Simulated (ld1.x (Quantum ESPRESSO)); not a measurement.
# An ultrasoft potential for arsenic, from input to tests

Aim: build the potential from the settings below, then test how well it stands in for the atom: other configurations, scattering, ghost states and the plane-wave cutoff that it needs.

Program: ld1.x (Quantum ESPRESSO) 7.5. Reference atom: PBEsol, scalar-relativistic, spherical and spin-unpolarised. All values are calculated.

## (1) Starting point

The settings as typed:

* element: arsenic (As, Z = 33)
* type: ultrasoft
* frozen core: [Ne]
* valence charge: 23
* reference configuration: 3s2 3p6 3d10 4s2 4p1 (charge +2)
* partial waves: 3s (bound): rcut 0.85, rcutus 1.00 bohr; 4s (bound): rcut 0.85, rcutus 1.00 bohr; 3p (bound): rcut 0.85, rcutus 0.90 bohr; 4p (bound): rcut 0.85, rcutus 0.90 bohr; 3d (bound): rcut 0.55, rcutus 0.60 bohr; 3d channel at -4.15 Ry: rcut 0.55, rcutus 0.60 bohr
* local potential: all-electron potential smoothed inside 0.90 bohr (lloc = -2)
* core correction: Bessel-smoothed model core inside 0.50 bohr
* augmentation charge: PSQ, radius 0.55 bohr

The outer shells as boxes (Hund's rule for the drawing; the calculation is spin-unpolarised):

```
[Ne] core
3s [↑↓]
3p [↑↓][↑↓][↑↓]
3d [↑↓][↑↓][↑↓][↑↓][↑↓]
4s [↑↓]
4p [↑ ][  ][  ]
```

## (2) Generating the potential

File As.in:

```
 &input
   title='As', zed=33., rel=1, dft='PBESOL', iswitch=3,
   config='[Ar] 3d10 4s2 4p1',
   nld=3, rlderiv=1.10, eminld=-18.0, emaxld=5.0, deld=0.04
 /
 &inputp
   pseudotype=3, tm=.true., lloc=-2, rcloc=0.90,
   nlcc=.true., new_core_ps=.true., rcore=0.50,
   which_augfun='PSQ', rmatch_augfun=0.55,
   file_pseudopw='As.UPF', file_wfcaegen='ae.wfc', file_wfcncgen='nc.wfc', file_beta='beta', file_chi='chi', file_wfcusgen='us.wfc'
 /
6
3S  1  0   2.00   0.00  0.85  1.00  0.0
4S  2  0   2.00   0.00  0.85  1.00  0.0
3P  2  1   6.00   0.00  0.85  0.90  0.0
4P  3  1   1.00   0.00  0.85  0.90  0.0
3D  3  2  10.00   0.00  0.55  0.60  0.0
3D  3  2   0.00  -4.15  0.55  0.60  0.0
 &test
   configts(1)='3s2 3p6 3d10 4s2 4p1'
 /
```

On the command line:

```sh
$ ld1.x < As.in > As.out
```

The output, As.out (without the banner and most projector matrices):

```text
     Program LD1 v.7.5
     --------------------------- All-electron run ----------------------------

     As
     scalar relativistic calculation

     atomic number is 33.00
     dft =PBESOL   lsd =0 sic =0 latt =0  beta=0.20 tr2=1.0E-14
     Exchange-correlation= PBESOL
                           (   1   4  10   8   0   0   0)
     mesh =1209 r(mesh) =  99.83237 a.u. xmin = -7.00 dx = 0.01250
     1 Ry =  13.60569312 eV, c = 137.03599908

     n l     nl                  e(Ry)          e(Ha)          e(eV)
     1 0     1S 1( 2.00)      -862.2699      -431.1350    -11731.7801
     2 0     2S 1( 2.00)      -110.7654       -55.3827     -1507.0401
     2 1     2P 1( 6.00)       -97.3494       -48.6747     -1324.5065
     3 0     3S 1( 2.00)       -15.5294        -7.7647      -211.2887
     3 1     3P 1( 6.00)       -11.3809        -5.6904      -154.8445
     3 2     3D 1(10.00)        -4.5537        -2.2769       -61.9566
     4 0     4S 1( 2.00)        -2.4615        -1.2307       -33.4901
     4 1     4P 1( 1.00)        -1.6681        -0.8341       -22.6961

     final scf error:  3.4E-16 reached in  22 iterations

     Etot =   -4516.423421 Ry,   -2258.211711 Ha,  -61449.071082 eV

     Ekin =    4603.081739 Ry,    2301.540870 Ha,   62628.117565 eV
     Encl =  -10842.225011 Ry,   -5421.112505 Ha, -147515.986268 eV
     Eh   =    1885.558410 Ry,     942.779205 Ha,   25654.329088 eV
     Exc  =    -162.838559 Ry,     -81.419280 Ha,   -2215.531467 eV

     normalization and overlap integrals

     s(1S/1S) =  1.000000  <r> =   0.0455  <r2> =    0.0028  r(max) =   0.0299
     s(2S/2S) =  1.000000  <r> =   0.2029  <r2> =    0.0485  r(max) =   0.1701
     s(2P/2P) =  1.000000  <r> =   0.1773  <r2> =    0.0385  r(max) =   0.1358
     s(3S/3S) =  1.000000  <r> =   0.5987  <r2> =    0.4131  r(max) =   0.5239
     s(3P/3P) =  1.000000  <r> =   0.6173  <r2> =    0.4478  r(max) =   0.5239
     s(3D/3D) =  1.000000  <r> =   0.6754  <r2> =    0.5752  r(max) =   0.4740
     s(4S/4S) =  1.000000  <r> =   1.8059  <r2> =    3.7058  r(max) =   1.5738
     s(4P/4P) =  1.000000  <r> =   2.1383  <r2> =    5.2354  r(max) =   1.8285

     ------------------------ End of All-electron run ------------------------

     --------------------- Generating US pseudopotential ---------------------

      Generating local potential from pseudized AE potential:
      Matching radius rcloc =   0.9000
      Enforcing V''(0)=0 (lloc=-2)

      Local pseudo, rcloc= 0.908 Estimated cut-off energy=    37.87 Ry

      Computing core charge for nlcc:

       r > 0.50 : true rho core
      Core charge pseudized with two Bessel functions
      Integrated core pseudo-charge :   1.38
      Wfc-us  3S rcutus= 1.003  Estimated cut-off energy=    54.10 Ry
      Wfc-us  4S rcutus= 1.003  Estimated cut-off energy=   111.17 Ry
      Wfc-us  3P rcutus= 0.908  Estimated cut-off energy=   100.60 Ry
      Wfc-us  4P rcutus= 0.908  Estimated cut-off energy=   182.15 Ry
      Wfc-us  3D rcutus= 0.594  Estimated cut-off energy=   319.69 Ry
      Wfc-us  3D rcutus= 0.594  Estimated cut-off energy=   320.81 Ry

     Q pseudized with Bessel functions
     Expected ecutrho=    1408.2908 due to l1=  2   l2=  2

     ------------------- End of pseudopotential generation -------------------

     [... the all-electron block is printed once more ...]


     Computing logarithmic derivative in   1.10215
     Computing logarithmic derivative in   1.10215
     Computing the partial wave expansion
     R is outside the sphere for l=    0 j= 0.00
     R is outside the sphere for l=    0 j= 0.00
     R is outside the sphere for l=    1 j= 0.00
     R is outside the sphere for l=    1 j= 0.00
     R is outside the sphere for l=    2 j= 0.00
     R is outside the sphere for l=    2 j= 0.00

     ---------------------- Testing the pseudopotential ----------------------

     As
     scalar relativistic calculation

     atomic number is 33.00   valence charge is 23.00
     dft =PBESOL   lsd =0 sic =0 latt =0  beta=0.20 tr2=1.0E-14
     mesh =1209 r(mesh) =  99.83237 xmin = -7.00 dx = 0.01250

     n l     nl             e AE (Ry)        e PS (Ry)    De AE-PS (Ry)
     1 0     3S   1( 2.00)      -15.52944      -15.52908       -0.00036
     2 1     3P   1( 6.00)      -11.38086      -11.38054       -0.00032
     3 2     3D   1(10.00)       -4.55372       -4.55343       -0.00030
     2 0     4S   1( 2.00)       -2.46148       -2.46139       -0.00009
     3 1     4P   1( 1.00)       -1.66813       -1.66803       -0.00010

     eps = 9.4E-15  iter =  7

     Etot =   -4516.423421 Ry,   -2258.211711 Ha,  -61449.071082 eV
     Etotps =  -666.409179 Ry,    -333.204589 Ha,   -9066.958777 eV

     Ekin =     365.121206 Ry,     182.560603 Ha,    4967.727076 eV
     Encl =   -1318.607031 Ry,    -659.303516 Ha,  -17940.562616 eV
     Ehrt =     525.752485 Ry,     262.876243 Ha,    7153.226971 eV
     Ecxc =     -58.404531 Ry,     -29.202265 Ha,    -794.634121 eV
     (Ecc =      -4.002458 Ry,      -2.001229 Ha,     -54.456214 eV)
     Epseu=    -180.271307 Ry,     -90.135654 Ha,   -2452.716087 eV

     ---------------------- End of pseudopotential test ----------------------
```

It took 3.4 s on 1 thread, shared host. (Generation and the later configuration tests together.)

Partial waves on a coarse radial grid (AE all-electron, PS pseudo):

| r (bohr) | 3d AE | 3d PS |
| --- | --- | --- |
| 0.050 | 0.0388 | 0.0074 |
| 0.100 | 0.1907 | 0.0561 |
| 0.150 | 0.4109 | 0.1716 |
| 0.200 | 0.6398 | 0.3546 |
| 0.250 | 0.8403 | 0.5809 |
| 0.300 | 0.9965 | 0.8106 |
| 0.350 | 1.1057 | 1.0039 |
| 0.400 | 1.1716 | 1.1343 |
| 0.450 | 1.2012 | 1.1967 |
| 0.500 | 1.2020 | 1.2051 |
| 0.550 | 1.1815 | 1.1824 |
| 0.600 | 1.1457 | 1.1457 |
| 0.650 | 1.0995 | 1.0995 |
| 0.700 | 1.0467 | 1.0467 |
| 0.750 | 0.9901 | 0.9901 |
| 0.800 | 0.9318 | 0.9318 |
| 0.850 | 0.8733 | 0.8733 |
| 0.900 | 0.8157 | 0.8157 |
| 0.950 | 0.7597 | 0.7597 |
| 1.000 | 0.7059 | 0.7059 |
| 1.050 | 0.6546 | 0.6546 |
| 1.100 | 0.6061 | 0.6061 |
| 1.150 | 0.5603 | 0.5603 |
| 1.200 | 0.5173 | 0.5173 |
| 1.250 | 0.4772 | 0.4772 |
| 1.300 | 0.4397 | 0.4397 |

(Part 1 of 2 ends here.)
